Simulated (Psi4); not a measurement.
# CAM-B3LYP/def2-TZVPPD (density fitting, sweep point 5) run of CH5BOSi (SMILES B[SiH2]C=O)

Aim: the energy change on altering one bond length of CH5BOSi at CAM-B3LYP/def2-TZVPPD (density fitting, sweep point 5), from 2 runs. 

The calculation is run with Psi4 1.11.

### Step 1. The system as given

CH5BOSi has 9 atoms, charge 0, and is taken as a singlet. As SMILES, `B[SiH2]C=O`. The shape is that of a PBE0-D4/def2-TZVP optimisation. This is one conformer, not always the lowest.

Bond lengths: B1–Si2 2.006 Å, Si2–C3 1.933 Å, C3–O4 1.202 Å, B1–H5 1.196 Å, B1–H6 1.194 Å, Si2–H7 1.484 Å, Si2–H8 1.495 Å, C3–H9 1.118 Å. Some angles: B1–Si2–C3 108.4°, Si2–C3–O4 123.6°, B1–Si2–H7 117.0°, B1–Si2–H8 106.3°, C3–Si2–H7 108.9°, C3–Si2–H8 105.6°, Si2–B1–H5 119.1°, Si2–B1–H6 123.0°, Si2–C3–H9 116.8°, O4–C3–H9 119.6°.

### Step 2. The energy at CAM-B3LYP/def2-TZVPPD (density fitting, sweep point 5)

Contents of input.in:

```
memory 1600 mb

molecule {
  B     -0.950100     0.850000    -1.073100
  Si     0.610800    -0.206000    -0.386500
  C      0.330600    -0.553700     1.494500
  O      1.022800    -0.098400     2.365800
  H     -2.057600     0.518200    -0.767000
  H     -0.828800     1.799400    -1.786900
  H      1.958100     0.387600    -0.570700
  H      0.542000    -1.540900    -1.055900
  H     -0.539200    -1.202400     1.762900
  units angstrom
  symmetry c1
}

set basis def2-TZVPPD
set puream true
set scf_type df
set dft_radial_points 99
set dft_spherical_points 590

e = energy('cam-b3lyp')
print_variables()
```

Run with:

```bash
$ psi4 input.in input.out -n 1
```

input.out (excerpt; [...] marks lines left out):

```text
[...]
  Running in c1 symmetry.
[...]
  Nuclear repulsion =  133.931017733936073
[...]
  Multiplicity = 1
[...]
  Nalpha       = 19
  Nbeta        = 19
[...]
    Number of basis functions: 247
[...]
   @DF-RKS iter   1:  -430.46896857080912   -8.40580e-01   2.41777e-03 ADIIS/DIIS
[...]
   @DF-RKS iter   8:  -430.61150947302889   -7.56318e-07   7.84527e-07 DIIS
[...]
    Orbital Energies [Eh]
    ---------------------
    Doubly Occupied:
       1A    -66.183288     2A    -19.218245     3A    -10.338583
       4A     -6.854434     5A     -5.350482     6A     -3.708989
       7A     -3.708522     8A     -3.707401     9A     -1.146024
      10A     -0.710756    11A     -0.630418    12A     -0.572764
      13A     -0.535419    14A     -0.489458    15A     -0.476282
      16A     -0.445779    17A     -0.414361    18A     -0.377289
      19A     -0.309997
[...]
  @DF-RKS Final Energy:  -430.61150947302889
   => Energetics <=
    Nuclear Repulsion Energy =            133.9310177339360735
    One-Electron Energy =                -857.9228815158407997
    Two-Electron Energy =                 323.6538964422514937
    DFT Exchange-Correlation Energy =     -30.2735421333756598
    Empirical Dispersion Energy =           0.0000000000000000
    VV10 Nonlocal Energy =                  0.0000000000000000
    Total Energy =                       -430.6115094730288888
[...]
 Multipole Moments:
 ------------------------------------------------------------------------------------
     Multipole            Electronic (a.u.)      Nuclear  (a.u.)        Total (a.u.)
 ------------------------------------------------------------------------------------
 L = 1.  Multiply by 2.5417464519 to convert [e a0] to [Debye]
 Dipole X            :          0.7345733           -1.3020033           -0.5674300
 Dipole Y            :          0.4254176           -0.6078759           -0.1824583
 Dipole Z            :          2.0333207           -2.8435940           -0.8102733
 Magnitude           :                                                    1.0058880
[...]
```

It took 30 s on 1 thread of AMD EPYC 9R45 (Zen 5), shared host; peak memory 1.3 GiB.

### Step 3. The distorted shape

Contents of ch5bosi.in:

```
memory 1600 mb

molecule {
  B     -1.503861     0.485759    -1.770142
  Si     0.057039    -0.570241    -1.083542
  C     -0.223161    -0.917941     0.797458
  O      1.022800    -0.098400     2.365800
  H     -2.611361     0.153959    -1.464042
  H     -1.382561     1.435159    -2.483942
  H      1.404339     0.023359    -1.267742
  H     -0.011761    -1.905141    -1.752942
  H     -1.092961    -1.566641     1.065858
  units angstrom
  symmetry c1
}

set basis def2-TZVPPD
set reference rks
set puream true
set scf_type df
set dft_radial_points 99
set dft_spherical_points 590

E = energy("cam-b3lyp")
```

Run with:

```bash
$ psi4 ch5bosi.in ch5bosi.out -n 1
```

ch5bosi.out (excerpt; [...] marks lines left out):

```text
[...]
  Running in c1 symmetry.
[...]
  Nuclear repulsion =  117.493166758103271
[...]
  Multiplicity = 1
[...]
  Nalpha       = 19
  Nbeta        = 19
[...]
    Number of basis functions: 247
[...]
   @DF-RKS iter   1:  -429.96992960577012   -1.11983e+00   3.48590e-03 ADIIS/DIIS
[...]
   @DF-RKS iter  17:  -430.32138965642929   -7.29207e-07   9.50649e-07 DIIS
[...]
    Orbital Energies [Eh]
    ---------------------
    Doubly Occupied:
       1A    -66.217890     2A    -19.218634     3A    -10.398608
       4A     -6.881052     5A     -5.383371     6A     -3.742525
       7A     -3.741257     8A     -3.740118     9A     -0.915928
      10A     -0.778359    11A     -0.654560    12A     -0.583805
      13A     -0.481779    14A     -0.470310    15A     -0.432711
      16A     -0.410171    17A     -0.368776    18A     -0.322365
      19A     -0.319929
[...]
  @DF-RKS Final Energy:  -430.32138965642929
   => Energetics <=
    Nuclear Repulsion Energy =            117.4931667581032713
    One-Electron Energy =                -824.8665619342959872
    Two-Electron Energy =                 307.0689397453057268
    DFT Exchange-Correlation Energy =     -30.0169342255423111
    Empirical Dispersion Energy =           0.0000000000000000
    VV10 Nonlocal Energy =                  0.0000000000000000
    Total Energy =                       -430.3213896564292895
[...]
 Multipole Moments:
 ------------------------------------------------------------------------------------
     Multipole            Electronic (a.u.)      Nuclear  (a.u.)        Total (a.u.)
 ------------------------------------------------------------------------------------
 L = 1.  Multiply by 2.5417464519 to convert [e a0] to [Debye]
 Dipole X            :          0.4895977           -1.7618000           -1.2722023
 Dipole Y            :          0.4169833           -0.9103111           -0.4933278
 Dipole Z            :          1.3810976           -3.4223592           -2.0412616
 Magnitude           :                                                    2.4553248
[...]
```

Wall time 53 s (1 thread of AMD EPYC 9R45 (Zen 5), shared host); peak memory 1.4 GiB.

### Step 4. Summary of results

Level: CAM-B3LYP/def2-TZVPPD (density fitting, sweep point 5).

```
                                                         quantity          value
                                        first shape: total energy  -430.61151 Eh
                                       first shape: dipole moment         2.56 D
                                         first shape: HOMO energy       -8.44 eV
                                         first shape: LUMO energy       -1.73 eV
                                       first shape: HOMO–LUMO gap        6.71 eV
                                    distorted shape: total energy  -430.32139 Eh
                                   distorted shape: dipole moment         6.24 D
                                     distorted shape: HOMO energy       -8.71 eV
                                     distorted shape: LUMO energy       -3.60 eV
                                   distorted shape: HOMO–LUMO gap        5.11 eV
energy change with the C3–O4 bond stretched from 1.202 to 2.164 Å       7.895 eV
```

With the C3–O4 bond stretched from 1.202 to 2.164 Å the energy rises by 7.89 eV (762 kJ/mol). The first shape isn't relaxed at this level, so the change isn't measured from a minimum. A restricted reference can't describe the breaking bond well at this length.
